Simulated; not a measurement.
# Li3Au2: a trial structure relaxed, part 2 of 2

Where does this trial cell of Li3Au2 go when cell and atoms are let free?

DFT PBE, scalar-relativistic, plane waves, PAW. The steps go on from the part before.

### Step 4. Full relaxation

The end of the coarse run is made exact in the group found at a tolerance of 0.06 Å and reduced to its primitive cell.

input.yaml reads:

```yaml
crystal:
  lattice:
    - [3.0331481892, 0.0, 0.0]
    - [-1.5165740946, 2.6267833853, 0.0]
    - [0.0, 0.0, 10.6423056935]
  atoms:
    - { symbol: Li, position: [0.0, 0.0, 0.0] }
    - { symbol: Li, position: [0.6666666667, 0.3333333333, 0.3810305291] }
    - { symbol: Li, position: [0.3333333333, 0.6666666667, 0.6189694709] }
    - { symbol: Au, position: [0.6666666667, 0.3333333333, 0.8073372008] }
    - { symbol: Au, position: [0.3333333333, 0.6666666667, 0.1926627992] }
basis:
  ecutwfc: 420
kpoints:
  mp_grid: { grid: [15, 15, 4] }
hamiltonian:
  xc: pbe
scf:
  occupations: { method: gaussian, width: 0.1 }
output:
  forces: true
  stress: true
  eigenvalues: true
  write_density: true
  write_potential: true
  elf: true
  volumetric_format: npy
relax:
  adjacent_minimum: "off"
  f_tol: 0.01
  max_steps: 80
  cell: { stress_tol: 0.05 }
```

On the command line:

```
$ dft run input.yaml --threads 1 --pin off --max-ram 2048MiB --backend cpu --events-out ev --progress --plain --runs-dir out
```

Log:

```text
Warning: RAYON_NUM_THREADS=1 ignored (pool sized by the plan → 1); use --threads N
Engine: dft, x86_64-unknown-linux-gnu
Pseudopotentials: kind: paw
Pseudopotential: Li, paw, valence charge 3, recommended cutoff 420 eV (normal), Li.paw
Pseudopotential: Au, paw, valence charge 19, recommended cutoff 420 eV (normal), Au.paw
Functional definition: PBE
  parameter kappa = 0.804
  parameter beta = 0.06672455060314922
  exchange = pbe_x(kappa = kappa, mu = beta*pi^2/3)
  correlation = pbe_c(beta = beta)
Crystal: 5 atoms, lattice volume = 84.792 Å³
Basis set: ecut = 420 eV, 1655 PW (Γ), exchange–correlation on 48×48×144 points (8 copies of the dense FFT grid, shifted against one another)
Bands: 29, of which v1, the nominal top of the filled ones, is band 24 counted from 1 (23 counted from 0)
Symmetry: 12 space group operations
Space group: P-3m1 (ITA 164), of the structure as read, at distance tolerance 4.4e-5 Å
k-points: 100 of 900
Non-local potential: Li, projectors of the file, l = 0: 3, l = 1: 2, l = 2: 1
Non-local potential: Au, projectors of the file, l = 0: 3, l = 1: 2, l = 2: 2, l = 3: 1
PAW form: soft (Blöchl's): semilocal exchange-correlation on the pseudo side does not see the compensation charge
PAW one-centre angular grid: Li, 110 points (default); XC on 64 Gauss nodes
PAW one-centre angular grid: Au, 590 points (default); XC on 64 Gauss nodes
Initial density: superposition of atomic densities (neutral atoms: chi_scale 0, normalization atom), corrected by the library's trained network
Initial wavefunctions: pseudopotential atomic-orbital guess
Functional: x = pbe(κ = 0.804, μ = 0.2195149727645171), c = pbe(β = 0.06672455060314922)
SCF iter   1: F=—  HF=-26914.312348 eV  |F-HF|=—  |Δ(HF+E_count)|=         —  Δρ=3.21e-3  dr2=4.15e-2  ethr=1.77e-3  ⟨swp⟩=5.7  Hψ=10667  notcnv=0
preconditioner: auto → Kerker (q_TF=auto, 2.473 Å⁻¹)  [metal: Δε(μ)=0.032 eV  Ē_g=7.787 eV  σ=0.100 eV  W_gap=0.18  n_scr=26 (ndim 8)  ℏωp=20.2 eV  f_vac=0.000  D(μ)=1.38/eV (n_scr^D=4)]
SCF iter   2: F=—  HF=-26914.310585 eV  |F-HF|=—  |Δ(HF+E_count)|=   1.76e-3  Δρ=1.43e-3  dr2=1.48e-2  ethr=8.83e-5  ⟨swp⟩=1.0  Hψ=3700  notcnv=0
SCF iter   3: F=—  HF=-26914.309556 eV  |F-HF|=—  |Δ(HF+E_count)|=   1.03e-3  Δρ=4.36e-4  dr2=2.14e-3  ethr=3.15e-5  ⟨swp⟩=1.0  Hψ=2815  notcnv=0
SCF iter   4: F=—  HF=-26914.309341 eV  |F-HF|=—  |Δ(HF+E_count)|=   2.16e-4  Δρ=1.57e-4  dr2=6.31e-5  ethr=4.54e-6  ⟨swp⟩=1.0  Hψ=2819  notcnv=0
SCF iter   5: F=—  HF=-26914.309319 eV  |F-HF|=—  |Δ(HF+E_count)|=   2.20e-5  Δρ=3.22e-5  dr2=1.05e-6  ethr=1.34e-7  ⟨swp⟩=1.4  Hψ=3002  notcnv=0
SCF iter   6: F=—  HF=-26914.309319 eV  |F-HF|=—  |Δ(HF+E_count)|=   1.73e-8  Δρ=8.61e-6  dr2=1.56e-7  ethr=2.13e-10  ⟨swp⟩=11.7  Hψ=19864  notcnv=0
SCF iter   7: F=-26914.309319 eV  HF=-26914.309319 eV  |F-HF|=2.50e-9  |Δ(HF+E_count)|=   2.17e-8  Δρ=1.81e-6  dr2=6.02e-9  ethr=2.13e-10  ⟨swp⟩=7.1  Hψ=15366  notcnv=0
SCF 1 converged in 7 iterations: F = -26914.309319 eV  dr2 = 6.02e-9
relax step   1: F+E_penalty+E_count = -26914.30931851 eV  Δ(F+E_penalty+E_count) = +0.000e0 eV  max|allowed force component| = 5.410e-2 eV/Å  Δτ_max = 0.0000 Å  P = -0.387 GPa  Ω = 84.792 Å³  (7 SCF iters, dr2 threshold 1.00e-7 eV, accepted)
Crystal: 5 atoms, lattice volume = 82.191 Å³
Basis set: ecut = 420 eV, 1573 PW (Γ), exchange–correlation on 48×48×144 points (8 copies of the dense FFT grid, shifted against one another)
Initial density: handed on by an earlier stage of this run
Initial wavefunctions: those handed on with the density
iter 1 solved again at ethr=1.17e-3 eV; its pass at ethr=3.10e-3 eV (dr2=5.52e-1 eV) is discarded
SCF iter   1: F=—  HF=-26914.406614 eV  |F-HF|=—  |Δ(HF+E_count)|=         —  Δρ=9.97e-3  dr2=5.48e-1  ethr=1.17e-3  ⟨swp⟩=1.0  Hψ=14121  notcnv=0
preconditioner: auto → Kerker (q_TF=auto, 2.486 Å⁻¹)  [metal: Δε(μ)=0.017 eV  Ē_g=7.677 eV  σ=0.100 eV  W_gap=0.10  n_scr=14 (ndim 8)  ℏωp=20.5 eV  f_vac=0.000  D(μ)=2.31/eV (n_scr^D=6)]
SCF iter   2: F=—  HF=-26914.362640 eV  |F-HF|=—  |Δ(HF+E_count)|=   4.40e-2  Δρ=4.85e-3  dr2=1.81e-1  ethr=1.17e-3  ⟨swp⟩=1.0  Hψ=2913  notcnv=0
SCF iter   3: F=—  HF=-26914.341935 eV  |F-HF|=—  |Δ(HF+E_count)|=   2.07e-2  Δρ=1.44e-3  dr2=2.48e-2  ethr=3.84e-4  ⟨swp⟩=1.1  Hψ=3388  notcnv=0  defer=1
SCF iter   4: F=—  HF=-26914.338884 eV  |F-HF|=—  |Δ(HF+E_count)|=   3.05e-3  Δρ=5.04e-4  dr2=6.62e-4  ethr=5.29e-5  ⟨swp⟩=1.0  Hψ=2921  notcnv=0  defer=1
SCF iter   5: F=—  HF=-26914.338853 eV  |F-HF|=—  |Δ(HF+E_count)|=   3.12e-5  Δρ=8.78e-5  dr2=5.39e-6  ethr=1.41e-6  ⟨swp⟩=1.2  Hψ=2907  notcnv=0  defer=1
SCF iter   6: F=—  HF=-26914.338862 eV  |F-HF|=—  |Δ(HF+E_count)|=   9.71e-6  Δρ=2.29e-5  dr2=5.91e-7  ethr=1.06e-9  ⟨swp⟩=12.2  Hψ=21609  notcnv=0
SCF iter   7: F=-26914.338862 eV  HF=-26914.338862 eV  |F-HF|=2.31e-8  |Δ(HF+E_count)|=   2.87e-8  Δρ=7.02e-6  dr2=5.06e-8  ethr=1.06e-9  ⟨swp⟩=8.0  Hψ=17237  notcnv=0
SCF 2 converged in 7 iterations: F = -26914.338862 eV  dr2 = 5.06e-8
relax step   2: F+E_penalty+E_count = -26914.33886232 eV  Δ(F+E_penalty+E_count) = -2.954e-2 eV  max|allowed force component| = 4.750e-2 eV/Å  Δτ_max = 0.0428 Å  P = +0.769 GPa  Ω = 82.191 Å³  energy of the carried Pulay correction = +3.844e-4 eV  (7 SCF iters, dr2 threshold 5.00e-7 eV, accepted)
Crystal: 5 atoms, lattice volume = 84.069 Å³
Basis set: ecut = 420 eV, 1609 PW (Γ), exchange–correlation on 48×48×144 points (8 copies of the dense FFT grid, shifted against one another)
iter 1 solved again at ethr=1.30e-4 eV; its pass at ethr=3.10e-3 eV (dr2=6.09e-2 eV) is discarded
SCF iter   1: F=—  HF=-26914.355486 eV  |F-HF|=—  |Δ(HF+E_count)|=         —  Δρ=5.74e-3  dr2=6.13e-2  ethr=1.30e-4  ⟨swp⟩=1.0  Hψ=15318  notcnv=0
preconditioner: auto → Kerker (q_TF=auto, 2.476 Å⁻¹)  [metal: Δε(μ)=0.041 eV  Ē_g=7.860 eV  σ=0.100 eV  W_gap=0.23  n_scr=14 (ndim 8)  ℏωp=20.2 eV  f_vac=0.000  D(μ)=2.17/eV (n_scr^D=6)]
SCF iter   2: F=—  HF=-26914.348247 eV  |F-HF|=—  |Δ(HF+E_count)|=   7.24e-3  Δρ=3.08e-3  dr2=2.48e-2  ethr=1.30e-4  ⟨swp⟩=1.0  Hψ=2900  notcnv=0
SCF iter   3: F=—  HF=-26914.344311 eV  |F-HF|=—  |Δ(HF+E_count)|=   3.94e-3  Δρ=5.09e-4  dr2=3.30e-3  ethr=5.29e-5  ⟨swp⟩=1.0  Hψ=2901  notcnv=0
SCF iter   4: F=—  HF=-26914.344050 eV  |F-HF|=—  |Δ(HF+E_count)|=   2.61e-4  Δρ=2.88e-4  dr2=3.97e-4  ethr=7.02e-6  ⟨swp⟩=1.0  Hψ=2981  notcnv=0
SCF iter   5: F=—  HF=-26914.344018 eV  |F-HF|=—  |Δ(HF+E_count)|=   3.23e-5  Δρ=5.65e-5  dr2=2.45e-6  ethr=8.45e-7  ⟨swp⟩=1.0  Hψ=3006  notcnv=0
SCF iter   6: F=-26914.344018 eV  HF=-26914.344018 eV  |F-HF|=4.73e-8  |Δ(HF+E_count)|=   3.75e-7  Δρ=1.53e-5  dr2=2.57e-7  ethr=1.06e-9  ⟨swp⟩=10.5  Hψ=21032  notcnv=0
SCF 3 converged in 6 iterations: F = -26914.344018 eV  dr2 = 2.57e-7
relax step   3: F+E_penalty+E_count = -26914.34401821 eV  Δ(F+E_penalty+E_count) = -5.156e-3 eV  max|allowed force component| = 4.518e-2 eV/Å  Δτ_max = 0.0348 Å  P = -0.189 GPa  Ω = 84.069 Å³  energy of the carried Pulay correction = +1.057e-4 eV  (6 SCF iters, dr2 threshold 5.00e-7 eV, accepted)
Crystal: 5 atoms, lattice volume = 83.775 Å³
Basis set: ecut = 420 eV, 1597 PW (Γ), exchange–correlation on 48×48×144 points (8 copies of the dense FFT grid, shifted against one another)
iter 1 solved again at ethr=3.15e-5 eV; its pass at ethr=3.10e-3 eV (dr2=1.48e-2 eV) is discarded
SCF iter   1: F=—  HF=-26914.348654 eV  |F-HF|=—  |Δ(HF+E_count)|=         —  Δρ=3.90e-3  dr2=1.58e-2  ethr=3.15e-5  ⟨swp⟩=2.0  Hψ=12492  notcnv=0
preconditioner: auto → Kerker (q_TF=auto, 2.478 Å⁻¹)  [metal: Δε(μ)=0.004 eV  Ē_g=7.764 eV  σ=0.100 eV  W_gap=0.02  n_scr=14 (ndim 8)  ℏωp=20.3 eV  f_vac=0.000  D(μ)=2.21/eV (n_scr^D=6)]
SCF iter   2: F=—  HF=-26914.346134 eV  |F-HF|=—  |Δ(HF+E_count)|=   2.52e-3  Δρ=2.09e-3  dr2=5.74e-3  ethr=3.15e-5  ⟨swp⟩=1.0  Hψ=2900  notcnv=0
SCF iter   3: F=—  HF=-26914.344842 eV  |F-HF|=—  |Δ(HF+E_count)|=   1.29e-3  Δρ=2.47e-4  dr2=5.74e-4  ethr=1.22e-5  ⟨swp⟩=2.0  Hψ=3872  notcnv=0
SCF iter   4: F=—  HF=-26914.344805 eV  |F-HF|=—  |Δ(HF+E_count)|=   3.69e-5  Δρ=1.15e-4  dr2=7.46e-5  ethr=1.22e-6  ⟨swp⟩=1.0  Hψ=2900  notcnv=0
SCF iter   5: F=—  HF=-26914.344781 eV  |F-HF|=—  |Δ(HF+E_count)|=   2.40e-5  Δρ=4.03e-5  dr2=2.45e-6  ethr=1.59e-7  ⟨swp⟩=1.1  Hψ=3042  notcnv=0
SCF iter   6: F=-26914.344781 eV  HF=-26914.344781 eV  |F-HF|=1.45e-8  |Δ(HF+E_count)|=   3.46e-7  Δρ=7.48e-6  dr2=7.26e-8  ethr=4.44e-10  ⟨swp⟩=7.0  Hψ=19758  notcnv=0
SCF 4 converged in 6 iterations: F = -26914.344781 eV  dr2 = 7.26e-8
relax step   4: F+E_penalty+E_count = -26914.34478059 eV  Δ(F+E_penalty+E_count) = -7.624e-4 eV  max|allowed force component| = 2.271e-2 eV/Å  Δτ_max = 0.0251 Å  P = -0.192 GPa  Ω = 83.775 Å³  energy of the carried Pulay correction = +1.488e-4 eV  (6 SCF iters, dr2 threshold 2.09e-7 eV, accepted)
Crystal: 5 atoms, lattice volume = 83.571 Å³
Basis set: ecut = 420 eV, 1585 PW (Γ), exchange–correlation on 48×48×144 points (8 copies of the dense FFT grid, shifted against one another)
iter 1 solved again at ethr=4.34e-6 eV; its pass at ethr=3.10e-3 eV (dr2=2.04e-3 eV) is discarded
SCF iter   1: F=—  HF=-26914.345815 eV  |F-HF|=—  |Δ(HF+E_count)|=         —  Δρ=1.36e-3  dr2=2.20e-3  ethr=4.34e-6  ⟨swp⟩=1.8  Hψ=11492  notcnv=0
preconditioner: auto → Kerker (q_TF=auto, 2.479 Å⁻¹)  [metal: Δε(μ)=0.010 eV  Ē_g=7.812 eV  σ=0.100 eV  W_gap=0.05  n_scr=14 (ndim 8)  ℏωp=20.3 eV  f_vac=0.000  D(μ)=2.20/eV (n_scr^D=6)]
SCF iter   2: F=—  HF=-26914.345475 eV  |F-HF|=—  |Δ(HF+E_count)|=   3.40e-4  Δρ=7.51e-4  dr2=8.08e-4  ethr=4.34e-6  ⟨swp⟩=1.0  Hψ=2900  notcnv=0
SCF iter   3: F=—  HF=-26914.345289 eV  |F-HF|=—  |Δ(HF+E_count)|=   1.87e-4  Δρ=1.11e-4  dr2=7.21e-5  ethr=1.72e-6  ⟨swp⟩=2.0  Hψ=4060  notcnv=0
SCF iter   4: F=—  HF=-26914.345278 eV  |F-HF|=—  |Δ(HF+E_count)|=   1.08e-5  Δρ=5.11e-5  dr2=8.95e-6  ethr=1.53e-7  ⟨swp⟩=1.0  Hψ=2900  notcnv=0
SCF iter   5: F=—  HF=-26914.345276 eV  |F-HF|=—  |Δ(HF+E_count)|=   2.09e-6  Δρ=1.73e-5  dr2=6.10e-7  ethr=1.90e-8  ⟨swp⟩=1.9  Hψ=3449  notcnv=0
SCF iter   6: F=-26914.345276 eV  HF=-26914.345276 eV  |F-HF|=4.58e-8  |Δ(HF+E_count)|=   1.21e-7  Δρ=6.55e-6  dr2=6.11e-8  ethr=2.63e-10  ⟨swp⟩=8.9  Hψ=19035  notcnv=0
SCF 5 converged in 6 iterations: F = -26914.345276 eV  dr2 = 6.11e-8
relax step   5: F+E_penalty+E_count = -26914.34527554 eV  Δ(F+E_penalty+E_count) = -4.949e-4 eV  max|allowed force component| = 3.562e-3 eV/Å  Δτ_max = 0.0105 Å  P = +0.024 GPa  Ω = 83.571 Å³  energy of the carried Pulay correction = +1.790e-4 eV  (6 SCF iters, dr2 threshold 1.24e-7 eV, accepted)
Basis set: ecut = 420 eV, 1585 PW (Γ), exchange–correlation on 40×40×150 points (8 copies of the dense FFT grid, shifted against one another)
Initial wavefunctions: pseudopotential atomic-orbital guess (no wavefunctions were taken with the density)
iter 1 solved again at ethr=1.43e-8 eV; its pass at ethr=3.10e-3 eV (dr2=6.73e-6 eV) is discarded
SCF iter   1: F=—  HF=-26914.344752 eV  |F-HF|=—  |Δ(HF+E_count)|=         —  Δρ=2.31e-4  dr2=1.65e-6  ethr=1.43e-8  ⟨swp⟩=3.4  Hψ=18251  notcnv=0
preconditioner: auto → Kerker (q_TF=auto, 2.479 Å⁻¹)  [metal: Δε(μ)=0.010 eV  Ē_g=7.810 eV  σ=0.100 eV  W_gap=0.05  n_scr=14 (ndim 8)  ℏωp=20.3 eV  f_vac=0.000  D(μ)=2.19/eV (n_scr^D=6)]
SCF iter   2: F=—  HF=-26914.345028 eV  |F-HF|=—  |Δ(HF+E_count)|=   2.76e-4  Δρ=1.17e-4  dr2=3.95e-7  ethr=3.50e-9  ⟨swp⟩=2.0  Hψ=4417  notcnv=0
SCF iter   3: F=—  HF=-26914.345108 eV  |F-HF|=—  |Δ(HF+E_count)|=   8.04e-5  Δρ=5.21e-6  dr2=7.29e-9  ethr=8.41e-10  ⟨swp⟩=2.1  Hψ=4139  notcnv=0
SCF iter   4: F=—  HF=-26914.345108 eV  |F-HF|=—  |Δ(HF+E_count)|=   1.18e-7  Δρ=1.25e-6  dr2=1.89e-9  ethr=1.55e-11  ⟨swp⟩=2.4  Hψ=5324  notcnv=0
SCF iter   5: F=—  HF=-26914.345108 eV  |F-HF|=—  |Δ(HF+E_count)|=  3.89e-10  Δρ=3.29e-7  dr2=2.02e-10  ethr=4.02e-12  ⟨swp⟩=1.0  Hψ=2900  notcnv=0
SCF iter   6: F=-26914.345108 eV  HF=-26914.345108 eV  |F-HF|=3.64e-12  |Δ(HF+E_count)|=  4.00e-11  Δρ=1.06e-7  dr2=1.67e-11  ethr=1.00e-12  ⟨swp⟩=5.5  Hψ=11950  notcnv=0
SCF 6 converged in 6 iterations: F = -26914.345108 eV  dr2 = 1.67e-11
relax step   6: F+E_penalty+E_count = -26914.34510835 eV  Δ(F+E_penalty+E_count) = +1.672e-4 eV  max|allowed force component| = 3.601e-3 eV/Å  Δτ_max = 0.0000 Å  P = +0.025 GPa  Ω = 83.571 Å³  stress off target by 3.42e-2 GPa  SCF on the basis re-selected at this cell (its energy is not comparable with the rows above)  (6 SCF iters)
basis re-selected at this cell: Δ(F+E_penalty+E_count) = +1.672e-4 eV, ΔP = +0.000 GPa vs the last step (what re-selecting the basis moved, of the pressure what is left beyond the Pulay correction that the steps carried, after the strain that the cell walked since its last selection, with what the two solves' SCF thresholds leave and, on support functions, any second-order correction that the steps lacked; it is no measure of the basis error at this ecutwfc). The dense FFT grid was sized anew with the basis: this SCF ran on 20×20×75 points, the steps before it on 24×24×72, so part of this shift can come from that change (see relax.cell in the input reference). This SCF's stress stands 3.42e-2 GPa from its target on what of the cell is left free (relax.cell.stress_tol is 5.00e-2 GPa) and its largest allowed force component is 3.60e-3 eV/Å (relax.f_tol is 1.00e-2 eV/Å): within both
SCF converged after 6 iterations
Free energy (F): -26914.345108 eV
Harris-Foulkes:  -26914.345108 eV  (|F-HF|=3.64e-12)
Internal energy: -26914.334152 eV  (E = F + TS)
E sigma→0 (E₀):  -26914.339630 eV
Entropy (-TS):   -0.010956 eV (-2.191 meV/atom)
Fermi energy:    9.475082 eV
--- Per-component energies (eV) ---
  E_band       = -1041.903655
  E_kinetic    = 1274.792443
  E_local      = -7922.560024  (includes V_loc(G=0)·N_el)
  E_nonlocal   = 46.276405
  E_hartree    = 3455.836954
  E_xc         = -488.155907
  E_vxc        = -591.775756  (∫ρ·V_xc dr)
  E_paw        = -19475.530931  (= ΣΔE_a)
  E_vpaw       = -760.313431  (= ΣTr[D̂ρ^β])
  E_aug_tail   = 0.002757  (compensation charges beyond the density's cutoff)
  E_ewald      = -3804.995849
  E_smearing   = -0.010956  (= −TS)
  E_closure    = 0.000000  (closes the sum)
  Σ components = -26914.345108   (vs F -26914.345108, Δ=0.00e0)
--- Forces (eV/Å), atoms counted from 1 ---
  atom   1  Li    -0.00000000    -0.00000000     0.00000000
  atom   2  Li     0.00000000    -0.00000000     0.00360105
  atom   3  Li    -0.00000000     0.00000000    -0.00360105
  atom   4  Au     0.00000000    -0.00000000     0.00299139
  atom   5  Au    -0.00000000     0.00000000    -0.00299139
  max |Σ_I F_I| component: 1.16e-18 eV/Å
--- Stress (GPa, compression-positive) ---
        0.034158      -0.000000       0.000000
       -0.000000       0.034158      -0.000000
        0.000000      -0.000000       0.005771
  P = ⅓ Tr σ = 0.0247 GPa (0.247 kbar)
--- Band table (eV; the first three rows and the last of 100) ---
  k-point 0: bands = ["-96.1998", "-96.1998", "-47.6969", "-47.6966", "-47.5381", "-47.5381", "-47.5381", "-47.5381", "-36.8259", "-36.8174", "-36.6573", "1.5939", "1.7385", "4.1990", "4.6781", "5.0310", "5.0310", "5.0359", "5.0359", "6.2121", "6.2121", "6.2205", "6.2205", "6.3022", "8.5503", "8.6430", "14.9878", "16.6214", "22.3387"]
  k-point 1: bands = ["-96.1998", "-96.1998", "-47.6969", "-47.6966", "-47.5381", "-47.5381", "-47.5381", "-47.5381", "-36.8259", "-36.8174", "-36.6573", "1.5968", "1.7355", "4.2199", "4.6196", "5.0310", "5.0310", "5.0359", "5.0359", "6.2122", "6.2122", "6.2204", "6.2204", "6.5100", "7.7938", "9.3224", "14.4740", "17.4080", "20.8941"]
  k-point 2: bands = ["-96.1998", "-96.1998", "-47.6969", "-47.6966", "-47.5381", "-47.5381", "-47.5381", "-47.5381", "-36.8259", "-36.8174", "-36.6573", "1.5999", "1.7324", "4.2463", "4.5592", "5.0310", "5.0310", "5.0359", "5.0359", "6.2122", "6.2122", "6.2204", "6.2204", "6.9393", "7.1765", "9.6472", "14.1024", "18.3473", "19.7774"]
  k-point 99: bands = ["-96.1936", "-96.1936", "-47.6802", "-47.6802", "-47.6278", "-47.6278", "-47.6278", "-47.6277", "-36.8009", "-36.8009", "-36.6361", "4.6869", "4.6869", "4.6940", "4.7128", "4.9485", "4.9485", "4.9553", "4.9795", "5.4051", "5.4051", "10.6255", "10.6255", "11.6012", "11.7122", "11.7122", "12.7538", "13.6956", "13.6956"]
--- Relaxed structure (5 steps of the walk, 5 accepted, 1 SCFs on fresh bases) ---
  F+E_penalty+E_count = -26914.34510835 eV   max|allowed force component| = 3.601e-3 eV/Å   (the final SCF, on the basis selected at the relaxed cell)
  cell:  # Å, volume = 83.5708 Å³
    - [2.9515992659217973, -7.091666483063496e-33, 5.4162360117611764e-18]
    - [-1.4757996329608987, 2.5561599460797773, -2.7081180058805882e-18]
    - [1.9003766301440958e-17, -4.976458641730361e-33, 11.076671858482218]
  atoms:
    - { symbol: Li, position: [-1.2686369102918823e-34, -9.287066746908578e-35, 0.0] }
    - { symbol: Li, position: [0.6666666666666666, 0.33333333333333337, 0.3839073986965376] }
    - { symbol: Li, position: [0.33333333333333337, 0.6666666666666667, 0.6160926013034623] }
    - { symbol: Au, position: [0.6666666666666666, 0.33333333333333337, 0.8067969441820223] }
    - { symbol: Au, position: [0.33333333333333337, 0.6666666666666667, 0.19320305581797761] }
```

It took 37 s on 1 thread of Intel Xeon 6975P-C (Granite Rapids), shared host; peak memory 0.56 GiB.

Relaxation path:

```
step  E - E(step 1) (eV/cell)  largest force component (eV/Å)  pressure (GPa)  volume (Å³)
   1                   0.0000                          0.0541           -0.39        84.79
   2                  -0.0295                          0.0475            0.77        82.19
   3                  -0.0347                          0.0452           -0.19        84.07
   4                  -0.0355                          0.0227           -0.19        83.78
   5                  -0.0360                          0.0036            0.02        83.57
   6                  -0.0358                          0.0036            0.02        83.57
```

Step 1 is the start. Step 6 repeats the geometry before it on a plane-wave basis chosen anew for that cell, so its energy need not be comparable with the rows above.

|  | before | after | change |
| --- | --- | --- | --- |
| a (Å) | 3.033 | 2.952 | -2.7 % |
| b (Å) | 3.033 | 2.952 | -2.7 % |
| c (Å) | 10.642 | 11.077 | +4.1 % |
| volume (Å³/atom) | 16.96 | 16.71 | -1.4 % |
| shortest distance (Å) | 2.662 | 2.714 | +2.0 % |
| space group (0.01 Å) | P-3m1 | P-3m1 | same |

Forces and stress were held to the start's 12 operations: a distortion of lower symmetry was not tested.

Density in a lattice plane of the grid's cell (edges 2.95 and 11.08 Å, at 0.333 of the third edge), which holds Li and Au.

Values in e/Å³, 12 rows by 6 columns:
```
 0.14  0.10  0.14  0.27  0.37  0.27
 0.69  0.25  0.69  5.97 11.35  5.95
 0.42  0.19  0.42  2.43  4.97  2.43
 0.09  0.07  0.09  0.12  0.15  0.12
 0.05  0.06  0.05  0.06  0.06  0.06
 0.06  0.06  0.06  0.06  0.06  0.06
 0.05  0.05  0.05  0.47  3.45  0.46
 0.09  0.09  0.09  0.14  0.77  0.14
 0.42  0.60  0.42  0.21  0.15  0.21
 0.69  1.26  0.69  0.27  0.17  0.27
 0.14  0.17  0.14  0.10  0.08  0.10
 0.06  0.07  0.06  0.06  0.06  0.06
```
Columns run along the first of these edges and rows up along the second, over one cell in 6 and 12 even steps from the bottom left corner. Atoms in the plane (fractional): Li at (0.67, 0.38), Au at (0.67, 0.81).

ELF in the same plane.

Values, 12 rows by 6 columns:
```
0.29 0.22 0.29 0.33 0.34 0.33
0.32 0.23 0.32 0.56 0.67 0.56
0.29 0.24 0.29 0.48 0.54 0.48
0.19 0.09 0.19 0.33 0.34 0.33
0.10 0.04 0.10 0.41 0.50 0.41
0.64 0.65 0.64 0.57 0.50 0.57
0.11 0.43 0.10 0.25 0.85 0.25
0.19 0.30 0.19 0.04 0.33 0.04
0.29 0.33 0.29 0.26 0.22 0.26
0.32 0.39 0.32 0.23 0.22 0.23
0.29 0.31 0.29 0.25 0.23 0.25
0.05 0.02 0.04 0.19 0.24 0.18
```
Columns run along the first of these edges and rows up along the second, over one cell in 6 and 12 even steps from the bottom left corner. Atoms in the plane (fractional): Li at (0.67, 0.38), Au at (0.67, 0.81).

Both are smooth fields of the valence electrons: close to the nuclei they are not physical.

Outside the cores ELF peaks at 0.71 between the atoms, 2.1 Å from Li.

### Step 5. Summary of results

This closing draws on all 2 parts. Changes of volume or cell count from the first structure of part 1.

| quantity | value |
| --- | --- |
| symmetry at the end (tolerance 0.05 Å) | space group P-3m1 (No. 164) |
| conventional cell | a = 2.952 Å, b = 2.952 Å, c = 11.077 Å, α = 90.00°, β = 90.00°, γ = 120.00° |
| volume | 16.71 Å³/atom |
| energy over the elements | -0.33 eV/atom |
| gap on the mesh | none (metal) |

The space group P-3m1 (No. 164) is kept, and the volume per atom shrinks by 14.5 % from the first guess. A negative formation energy is needed for stability but isn't enough; other structures and compounds were not set against it here. No finished test with a distortion of lower symmetry is shown, so the end may be a saddle point. The runs treat Au without spin-orbit coupling.
